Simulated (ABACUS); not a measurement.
# WAu (F-43m) in ABACUS: reference runs

Reference runs on WAu: the cell as given and a disturbed copy.

All numbers are computed with ABACUS 3.10.1; they aren't measurements. Logs are shortened: lines on timing, memory, paths and dates and some standing lists are left out, and cuts for length are marked.

## (1) Starting point

It takes space group F-43m (No. 216, cubic). Conventional cell: a = 5.496 Å, b = 5.496 Å, c = 5.496 Å, α = 90.00°, β = 90.00°, γ = 90.00°. W (site symmetry -43m) is surrounded by 4 Au at 2.38 Å. Around Au (site symmetry -43m) lie 4 W at 2.38 Å.

The cell was built by a generator and needn't be a form met in nature.

## (2) Single point, PBE

Input file INPUT:

```
INPUT_PARAMETERS
suffix              WAu
calculation         scf
basis_type          pw
pseudo_dir          ./
symmetry            1
dft_functional      pbe
ecutwfc             76
pseudo_rcut         7
nspin               1
nbands              21
ks_solver           dav
smearing_method     fd
smearing_sigma      0.00367493
scf_thr             1e-08
scf_nmax            100
mixing_type         broyden
mixing_beta         0.7
cal_force           1
cal_stress          1
kpar                4
```

Input file STRU:

```
ATOMIC_SPECIES
W 183.8400 W.upf
Au 196.9666 Au.upf

LATTICE_CONSTANT
1.8897261246

LATTICE_VECTORS
0.0000000000 2.7479792600 2.7479792600
2.7479792600 0.0000000000 2.7479792600
2.7479792600 2.7479792600 0.0000000000

ATOMIC_POSITIONS
Direct

W
0.0
1
0.0000000000 0.0000000000 0.0000000000 1 1 1

Au
0.0
1
0.7500000000 0.7500000000 0.7500000000 1 1 1
```

Input file KPT:

```
K_POINTS
0
Gamma
8 8 8 0 0 0
```

Potentials or basis: PseudoDojo NC SR 0.4.1 PBE standard, plane waves.

The run is started by

```bash
OMP_NUM_THREADS=1 mpirun -np 4 abacus > log
```

running log:

```text
ABACUS v3.10.1

               Atomic-orbital Based Ab-initio Computation at UStc

 ------------------------------------------------------------------------------------

 READING GENERAL INFORMATION
                           global_out_dir = OUT.WAu/
                           global_in_card = INPUT
                               pseudo_dir = ./
                              orbital_dir =
                                    DSIZE = 4
                                    GSIZE = 1

 READING UNITCELL INFORMATION
                                    ntype = 2
                  lattice constant (Bohr) = 1.88973
              lattice constant (Angstrom) = 1

 READING ATOM TYPE 1
                               atom label = W
                      L=0, number of zeta = 1
                      L=1, number of zeta = 1
                      L=2, number of zeta = 1
             number of atom for this type = 1

 READING ATOM TYPE 2
                               atom label = Au
                      L=0, number of zeta = 1
                      L=1, number of zeta = 1
                      L=2, number of zeta = 1
             number of atom for this type = 1

                        TOTAL ATOM NUMBER = 2
DIRECT COORDINATES
    atom                   x                   y                   z     mag                  vx                  vy                  vz
taud_W1            0.0000000000        0.0000000000        0.0000000000  0.0000        0.0000000000        0.0000000000        0.0000000000
taud_Au1            0.7500000000        0.7500000000        0.7500000000  0.0000        0.0000000000        0.0000000000        0.0000000000

                          Volume (Bohr^3) = 280.07
                             Volume (A^3) = 41.5021

 Lattice vectors: (Cartesian coordinate: in unit of a_0)
                   +0            +2.74798            +2.74798
             +2.74798                  +0            +2.74798
             +2.74798            +2.74798                  +0
 Reciprocal vectors: (Cartesian coordinate: in unit of 2 pi/a_0)
            -0.181952           +0.181952           +0.181952
            +0.181952           -0.181952           +0.181952
            +0.181952           +0.181952           -0.181952
 The esolver type has been set to : ksdft_pw

                PAO radial cut off (Bohr) = 7

 Read in pseudopotential file is W.upf
                     pseudopotential type = NC
          exchange-correlation functional = PBE
                 nonlocal core correction = 1
                        valence electrons = 14
                                     lmax = 3
                           number of zeta = 4
                     number of projectors = 8
                           L of projector = 0
                           L of projector = 0
                           L of projector = 1
                           L of projector = 1
                           L of projector = 2
                           L of projector = 2
                           L of projector = 3
                           L of projector = 3
                PAO radial cut off (Bohr) = 7

 Read in pseudopotential file is Au.upf
                     pseudopotential type = NC
          exchange-correlation functional = PBE
                 nonlocal core correction = 1
                        valence electrons = 19
                                     lmax = 3
                           number of zeta = 4
                     number of projectors = 7
                           L of projector = 0
                           L of projector = 0
                           L of projector = 1
                           L of projector = 1
                           L of projector = 2
                           L of projector = 2
                           L of projector = 3
     initial pseudo atomic orbital number = 20

 SETUP THE ELECTRONS NUMBER
             electron number of element W = 14
       total electron number of element W = 14
            electron number of element Au = 19
      total electron number of element Au = 19
            AUTOSET number of electrons:  = 33
                           occupied bands = 17
                                   NBANDS = 21
                                   NLOCAL = 18

%%%%%%%%%%%%%%%%%%%%%%%%%%%%%%%%%%%%%%%%%%%%%%%%%%%%%%%%%%%%%%%%%%%%%%%%%%%%%%%%%%%%%%%%%%%%%%%%%%%%%%%%%%
 Warning: the number of valence electrons in pseudopotential > 6 for W: [Xe] 4f14 5d4 6s2
 Warning: the number of valence electrons in pseudopotential > 11 for Au: [Xe] 4f14 5d10 6s1
 Pseudopotentials with additional electrons can yield (more) accurate outcomes, but may be less efficient.
 If you're confident that your chosen pseudopotential is appropriate, you can safely ignore this warning.
%%%%%%%%%%%%%%%%%%%%%%%%%%%%%%%%%%%%%%%%%%%%%%%%%%%%%%%%%%%%%%%%%%%%%%%%%%%%%%%%%%%%%%%%%%%%%%%%%%%%%%%%%%

 SETUP THE PLANE WAVE BASIS
 energy cutoff for charge/potential (unit:Ry) = 304
            fft grid for charge/potential = [ 45, 45, 45 ]
                        fft grid division = [ 1, 1, 1 ]
        big fft grid for charge/potential = [ 45, 45, 45 ]
                                     nbxx = 91125
[... 70 lines left out ...]
                                   nkstot = 512
                       right hand lattice = 1
(for reciprocal lattice: )
                             BRAVAIS TYPE = 2
                     BRAVAIS LATTICE NAME = 02. Cubic I (body-centered)
                                    ibrav = 2
                       right hand lattice = 1
(for k-lattice: )
                             BRAVAIS TYPE = 2
                     BRAVAIS LATTICE NAME = 02. Cubic I (body-centered)
                                    ibrav = 2
                       right hand lattice = 1
                        ROTATION MATRICES = 48
                               nkstot_ibz = 29
K-POINTS REDUCTION ACCORDING TO SYMMETRY
     IBZ    DIRECT_X    DIRECT_Y    DIRECT_Z  WEIGHT  ibz2bz
       1  0.00000000  0.00000000  0.00000000  0.0020       0
       2  0.12500000  0.12500000  0.12500000  0.0156       1
       3  0.25000000  0.25000000  0.25000000  0.0156       2
       4  0.37500000  0.37500000  0.37500000  0.0156       3
       5  0.50000000  0.50000000  0.50000000  0.0078       4
       6  0.12500000  0.12500000  0.00000000  0.0117       9
[... 21 lines left out ...]
      28 -0.12500000  0.50000000  0.37500000  0.0234     101
      29  0.50000000  0.25000000 -0.25000000  0.0117     166

                               nkstot now = 29
[... K-POINTS DIRECT COORDINATES: 29 rows ...]

           k-point number in this process = 8
       minimum distributed K point number = 7
[... stars of the k points ...]

[... K-POINTS CARTESIAN COORDINATES: 8 rows ...]

[... K-POINTS DIRECT COORDINATES: 8 rows ...]

 SETUP PLANE WAVES FOR WAVE FUNCTIONS
     energy cutoff for wavefunc (unit:Ry) = 76
              fft grid for wave functions = [ 45, 45, 45 ]
                    number of plane waves = 3719
                         number of sticks = 313

 PARALLEL PW FOR WAVE FUNCTIONS
     PROC   COLUMNS(POT)             PW
        1            313           3719
 --------------- sum -------------------
        1            313           3719

 SETUP NONLOCAL PSEUDOPOTENTIALS IN PLANE WAVE BASIS
 W non-local projectors:
 projector 1 L=0
 projector 2 L=0
 projector 3 L=1
 projector 4 L=1
 projector 5 L=2
 projector 6 L=2
 projector 7 L=3
 projector 8 L=3
 Au non-local projectors:
 projector 1 L=0
 projector 2 L=0
 projector 3 L=1
 projector 4 L=1
 projector 5 L=2
 projector 6 L=2
 projector 7 L=3
      TOTAL NUMBER OF NONLOCAL PROJECTORS = 57

 Init Non-Local PseudoPotential table :
 Init Non-Local-Pseudopotential done.

                                     npwx = 3142

 Make real space PAO into reciprocal space.
       max mesh points in Pseudopotential = 701
     dq(describe PAO in reciprocal space) = 0.01
                                    max q = 1050

 number of pseudo atomic orbitals for W is 4
WARNING: norm of atomic wavefunction # 3 of atomic type W is 0.999307, renormalized
WARNING: norm of atomic wavefunction # 4 of atomic type W is 0.996227, renormalized

 number of pseudo atomic orbitals for Au is 4
WARNING: norm of atomic wavefunction # 3 of atomic type Au is 0.999933, renormalized
WARNING: norm of atomic wavefunction # 4 of atomic type Au is 0.997789, renormalized

 -------------------------------------------
 SELF-CONSISTENT
 -------------------------------------------
                                 init_chg = atomic

 PW ALGORITHM --------------- ION=   1  ELEC=   1--------------------------------

 Density error is 0.583340568714
                          Error Threshold = 0.01
----------------------------------------------------------
     Energy           Rydberg                 eV
----------------------------------------------------------
 E_KohnSham     -447.4649235204      -6088.0726150116
 E_Harris       -456.1448429455      -6206.1689773738
 E_Fermi        1.2196987432         16.5948527506
----------------------------------------------------------
[... 87 lines left out ...]
 Density error is 1.75578387108e-10
                          Error Threshold = 7.86736358919e-11
----------------------------------------------------------
     Energy           Rydberg                 eV
----------------------------------------------------------
 E_KohnSham     -447.7738023007      -6092.2751264154
 E_KS(sigma->0) -447.7732053202      -6092.2670040780
 E_Harris       -447.7739176119      -6092.2766953046
 E_band         -35.8963487065       -488.3948798037
 E_one_elec     -175.4472561556      -2387.0823821812
 E_Hartree      99.8507803620        1358.5395626691
 E_xc           -85.2091268415       -1159.3296466493
 E_Ewald        -286.9670057045      -3904.3864155792
 E_entropy(-TS) -0.0011939611        -0.0162446748
 E_descf        0.0000000000         0.0000000000
 E_exx          0.0000000000         0.0000000000
 E_Fermi        1.2069705246         16.4216764520
----------------------------------------------------------

 charge density convergence is achieved
 final etot is -6092.2751264 eV
 EFERMI = 16.421676452 eV

 STATE ENERGY(eV) AND OCCUPATIONS    NSPIN == 1
 1/8 kpoint (Cartesian) = 0.0000 0.0000 0.0000 (3119 pws)
       1       -91.2930     0.00390625
       2       -57.6348     0.00390625
       3       -42.6344     0.00390625
       4       -42.6344     0.00390625
       5       -42.6344     0.00390625
       6       -21.9322     0.00390625
[... 128 lines left out ...]
      20        26.0524    5.22658e-86
      21        26.8701        0.00000

[... levels at 2 further k points ...]

------------------------------------------------------------------------------------------
 TOTAL-FORCE (eV/Angstrom)
------------------------------------------------------------------------------------------
                        W1         0.0000000000         0.0000000000         0.0000000000
                       Au1         0.0000000000         0.0000000000         0.0000000000
------------------------------------------------------------------------------------------

----------------------------------------------------------------
 TOTAL-STRESS (KBAR)
----------------------------------------------------------------
       326.5389058574        -0.0000000000         0.0000000000
        -0.0000000000       326.5389058574         0.0000000000
        -0.0000000000         0.0000000000       326.5389058574
----------------------------------------------------------------
 TOTAL-PRESSURE: 326.538906 KBAR

 --------------------------------------------
 !FINAL_ETOT_IS -6092.2751264153857846 eV
 --------------------------------------------
```

Run time: 16 s. Hardware: 4 MPI ranks of Intel Xeon Platinum 8259CL at 2.50GHz (Skylake/Cascade Lake), shared host; peak memory 0.4 GiB.

What came out:

```yaml
Free_energy: -6092.2751 eV
Pressure: 32.7 GPa
Band_gap_on_the_k_mesh: none (metal or under the smearing width)
```

Caveat: the pressure on the cell as given is tens of GPa.

## (3) Single point, PBE (atoms moved at random, drawn with an rms of 0.05 Å)

INPUT is that of step 2.

STRU: that of step 2 with these lines changed.

```diff
@@ -18,3 +18,3 @@
 1
-0.0000000000 0.0000000000 0.0000000000 1 1 1
+0.0038740000 -0.0029770000 -0.0070910000 1 1 1
 
@@ -23,2 +23,2 @@
 1
-0.7500000000 0.7500000000 0.7500000000 1 1 1
+0.7383630000 0.7513000000 0.7580640000 1 1 1
```

KPT is that of step 2.

Potentials or basis: PseudoDojo NC SR 0.4.1 PBE standard, plane waves.

The run is started by

```bash
OMP_NUM_THREADS=1 mpirun -np 4 abacus > log
```

Wall time 2 min (4 MPI ranks of Intel Xeon Platinum 8259CL at 2.50GHz (Skylake/Cascade Lake), shared host); peak memory 0.68 GiB.

The run converged. Its results:

```
Free energy            : -6092.2342 eV
Pressure               : 33.0 GPa
Largest force          : 1.334 eV/Å
Band gap on the k mesh : none (metal or under the smearing width)
```

Forces on the atoms (eV/Å):
```
W    1.149 -0.115 -0.669
Au  -1.149  0.115  0.669
```

Stress tensor (GPa, compression positive):
```
32.82 -3.74 -0.45
-3.74 33.21  6.45
-0.45  6.45 33.08
```

Levels at points of the mesh, in eV from the Fermi level:
| k point | band 13 | band 14 | band 15 | band 16 | band 17 | band 18 | band 19 |
| --- | --- | --- | --- | --- | --- | --- | --- |
| (0.00, 0.00, 0.00) | -6.34 | -6.33 | -0.93 | -0.87 | -0.79 | 2.10 | 2.12 |
| (0.50, 0.00, 0.00) | -6.40 | -5.63 | -2.23 | -0.29 | -0.14 | 1.96 | 1.99 |
| (0.00, 0.50, 0.00) | -6.37 | -5.55 | -2.22 | -0.35 | -0.11 | 1.73 | 1.81 |
| (0.50, 0.50, 0.00) | -5.70 | -4.22 | -3.20 | 0.39 | 1.44 | 1.97 | 2.02 |
| (0.00, 0.00, 0.50) | -6.33 | -5.50 | -2.21 | -0.31 | -0.17 | 1.64 | 1.70 |
| (0.50, 0.00, 0.50) | -5.69 | -4.22 | -3.21 | 0.39 | 1.44 | 2.00 | 2.02 |
| (0.00, 0.50, 0.50) | -5.72 | -4.24 | -3.20 | 0.39 | 1.45 | 1.93 | 2.01 |
| (0.50, 0.50, 0.50) | -6.39 | -5.59 | -2.23 | -0.34 | -0.11 | 1.83 | 1.89 |

The run has no spin-orbit coupling, so splittings on Au, W are missing.
